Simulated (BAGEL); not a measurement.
# CASSCF(8,8)/cc-pVDZ (density fitting with svp-jkfit, 5 states averaged) run of BrLi (SMILES [Li][Br])

Aim: the energy change on altering one bond length of BrLi at CASSCF(8,8)/cc-pVDZ (density fitting with svp-jkfit, 5 states averaged), from 2 runs. 

The results are computed with BAGEL 1.2.2.

## Step 1: Starting point

BrLi has 2 atoms, charge 0, and is taken as a singlet. As SMILES, `[Li][Br]`. The shape is that of a PBE0-D4/def2-TZVP optimisation.

Bond lengths: Li1–Br2 2.172 Å.

## Step 2: State gradients and their coupling at CASSCF(8,8)/cc-pVDZ (density fitting with svp-jkfit, 5 states averaged)

calc.json reads:

```json
{ "bagel": [

{
  "title": "molecule",
  "basis": "cc-pvdz.json",
  "df_basis": "svp-jkfit",
  "geometry": [
    { "atom": "Li", "xyz": [ -1.72021769,  0.52477694, -0.89969861 ] },
    { "atom": "Br", "xyz": [  1.77577564, -0.63853846,  0.90725751 ] }
  ]
},
{
  "title": "hf"
},
{
  "title": "forces",
  "dipole": true,
  "grads": [
    {
      "title": "force",
      "target": 0
    },
    {
      "title": "force",
      "target": 1
    },
    {
      "title": "nacme",
      "target": 0,
      "target2": 1,
      "nacmtype": "full"
    }
  ],
  "method": [
    {
      "title": "casscf",
      "nstate": 5,
      "nact": 8,
      "nclosed": 15,
      "maxiter": 200,
      "natocc": true
    }
  ]
}

]}
```

The basis set cc-pVDZ is read from a file made from the Basis Set Exchange's data (not shown).

Run with:

```
$ BAGEL_NUM_THREADS=1 BAGEL calc.json > calc.out
```

What it wrote:

```text
* using 1 threads per process

  ===============================================================
  ===============================================================

  *** Geometry ***

  { "atom" : "Li", "xyz" : [     -1.720218,      0.524777,     -0.899699 ] },
  { "atom" : "Br", "xyz" : [      1.775776,     -0.638538,      0.907258 ] },

  Number of auxiliary basis functions:      317

  Since a DF basis is specified, we compute 2- and 3-index integrals:
    o Being stored without compression. Storage requirement is 0.004 GB

  Number of basis functions:       41
  Number of electrons      :       38

    * METHOD: MOLECULE                             0.07

  *** RHF ***

  === Nuclear Repulsion ===
    25.5866589969

      * DIIS with orbital gradients will be used.

[... 8 lines left out ...]
    * Permanent dipole moment:
[... 50 lines left out ...]
     * ci vector, state   2, <S^2> = 0.0000
[... 16 lines left out ...]
    * Permanent dipole moment: CASSCF unrelaxed dipole moment: 1
[... 11 lines left out ...]
    * Permanent dipole moment: CASSCF unrelaxed dipole moment: 1 - 0
[... 11 lines left out ...]
    * Permanent dipole moment: CASSCF unrelaxed dipole moment: 3 - 1
[... 11 lines left out ...]
    * Permanent dipole moment: CASSCF unrelaxed dipole moment: 4 - 2
[... 9 lines left out ...]
    * State             1 :   (   -1.732923,     0.576642,    -0.895687) a.u.
[... 66 lines left out ...]
    * Permanent dipole moment: Relaxed
[... 14 lines left out ...]
  === NACME evaluation ===

    * NACME Target states: 0 - 1
    * Energy gap is:       -3.6572375284 eV

    * Permanent dipole moment: Transition dipole moment between 0 - 1
           (   -0.005641,     0.672295,     0.443737) a.u.

    * Oscillator strength for transition between 0 - 1 -0.058143 a.u.

  === CASSCF Z-vector iteration ===

         0      0.0001619003     0.0002117391      0.05
         1      0.0000496898     0.0002183462      0.05
         2      0.0000598102     0.0001913717      0.05
[... 135 lines of this table left out ...]
        99      0.0000000389     0.0000001119      0.07
    * Permanent dipole moment: Relaxed
           (   -0.004079,     0.486539,     0.321123) a.u.

  * Nuclear energy gradient

    o Atom   0
        x          0.0001699964
        y         -0.0202604262
        z         -0.0133727764
    o Atom   1
        x         -0.0006174573
        y          0.0736054027
        z          0.0485819063
  * Gradient computed with                              6.72

    * METHOD: FORCES                              24.08

  ===============================================================
```

It took 26 s on 1 thread of Intel Xeon Platinum 8488C (Sapphire Rapids), shared host; peak memory 0.12 GiB.

The roots found:

```tsv
excited state	energy (eV)
1	3.657
2	3.668
3	4.394
4	5.318
```

## Step 3: The distorted shape at the same level

job.json reads:

```json
{ "bagel" : [

{
  "title" : "molecule",
  "basis" : "cc-pvdz.json",
  "df_basis" : "svp-jkfit",
  "geometry" : [
    { "atom" : "Li", "xyz" : [ -1.84876064,  0.69829727, -0.90342515 ] },
    { "atom" : "Br", "xyz" : [  1.55823793, -0.48298754,  0.74824084 ] }
  ]
},
{ "title" : "hf" },
{
  "title" : "forces",
  "dipole" : true,
  "grads" : [
    { "title" : "force", "target" : 0 },
    { "title" : "force", "target" : 1 },
    { "title" : "nacme", "target" : 0, "target2" : 1, "nacmtype" : "full" }
  ],
  "method" : [
    {
      "title" : "casscf",
      "nstate" : 5,
      "nact" : 8,
      "nclosed" : 15,
      "maxiter" : 200,
      "natocc" : true
    }
  ]
}

]}
```

The basis set cc-pVDZ is read from a file made from the Basis Set Exchange's data (not shown).

Run with:

```
$ BAGEL_NUM_THREADS=1 BAGEL job.json > job.out
```

What it wrote:

```text
* using 1 threads per process

  ===============================================================
  ===============================================================

  *** Geometry ***

  { "atom" : "Li", "xyz" : [     -1.848761,      0.698297,     -0.903425 ] },
  { "atom" : "Br", "xyz" : [      1.558238,     -0.482988,      0.748241 ] },

  Number of auxiliary basis functions:      317

  Since a DF basis is specified, we compute 2- and 3-index integrals:
    o Being stored without compression. Storage requirement is 0.004 GB

  Number of basis functions:       41
  Number of electrons      :       38

    * METHOD: MOLECULE                             0.08

  *** RHF ***

  === Nuclear Repulsion ===
    26.4734241331

      * DIIS with orbital gradients will be used.

[... 8 lines left out ...]
    * Permanent dipole moment:
[... 50 lines left out ...]
     * ci vector, state   2, <S^2> = -0.0000
[... 16 lines left out ...]
    * Permanent dipole moment: CASSCF unrelaxed dipole moment: 1
[... 11 lines left out ...]
    * Permanent dipole moment: CASSCF unrelaxed dipole moment: 1 - 0
[... 11 lines left out ...]
    * Permanent dipole moment: CASSCF unrelaxed dipole moment: 3 - 1
[... 11 lines left out ...]
    * Permanent dipole moment: CASSCF unrelaxed dipole moment: 4 - 2
[... 9 lines left out ...]
    * State             1 :   (   -1.760619,     0.610447,    -0.853524) a.u.
[... 66 lines left out ...]
    * Permanent dipole moment: Relaxed
[... 14 lines left out ...]
  === NACME evaluation ===

    * NACME Target states: 0 - 1
    * Energy gap is:       -3.8011002969 eV

    * Permanent dipole moment: Transition dipole moment between 0 - 1
           (   -0.222693,    -0.781338,    -0.099455) a.u.

    * Oscillator strength for transition between 0 - 1 -0.062391 a.u.

  === CASSCF Z-vector iteration ===

         0      0.0001624868     0.0002121079      0.05
         1      0.0000501953     0.0002195792      0.06
         2      0.0000590054     0.0001887513      0.06
[... 171 lines of this table left out ...]
        99      0.0000005110     0.0000078779      0.08
    * Permanent dipole moment: Relaxed
           (   -0.161524,    -0.564081,    -0.070248) a.u.

  * Nuclear energy gradient

    o Atom   0
        x          0.0077867430
        y          0.0273440025
        z          0.0034945028
    o Atom   1
        x         -0.0264122243
        y         -0.0926938895
        z         -0.0118132796
  * Gradient computed with                              7.61

    * METHOD: FORCES                              24.18

  ===============================================================
```

Run time: 26 s. Hardware: 1 thread of Intel Xeon Platinum 8488C (Sapphire Rapids), shared host; peak memory 0.12 GiB.

The roots found:

```tsv
excited state	energy (eV)
1	3.801
2	3.813
3	4.525
4	5.487
```

## Step 4: Outcome

At CASSCF(8,8)/cc-pVDZ (density fitting with svp-jkfit, 5 states averaged):

| quantity | value |
| --- | --- |
| first shape: energy of the lowest of 5 roots | -2579.92850 Eh |
| first shape: largest force on an atom | 0.357 eV/Å |
| first shape: lowest excitation energy within this active space | 3.66 eV |
| distorted shape: energy of the lowest of 5 roots | -2579.92661 Eh |
| distorted shape: largest force on an atom | 1.088 eV/Å |
| distorted shape: lowest excitation energy within this active space | 3.80 eV |
| energy change with the Li1–Br2 bond shortened from 2.172 to 2.099 Å | 0.051 eV |

What this shows: With the Li1–Br2 bond shortened from 2.172 to 2.099 Å the energy rises by 0.05 eV (1.2 kcal/mol). The first shape isn't relaxed at this level, so the change isn't measured from a minimum. The largest force (first shape) is 0.36 eV/Å: the shape isn't a stationary point for this species at this level.
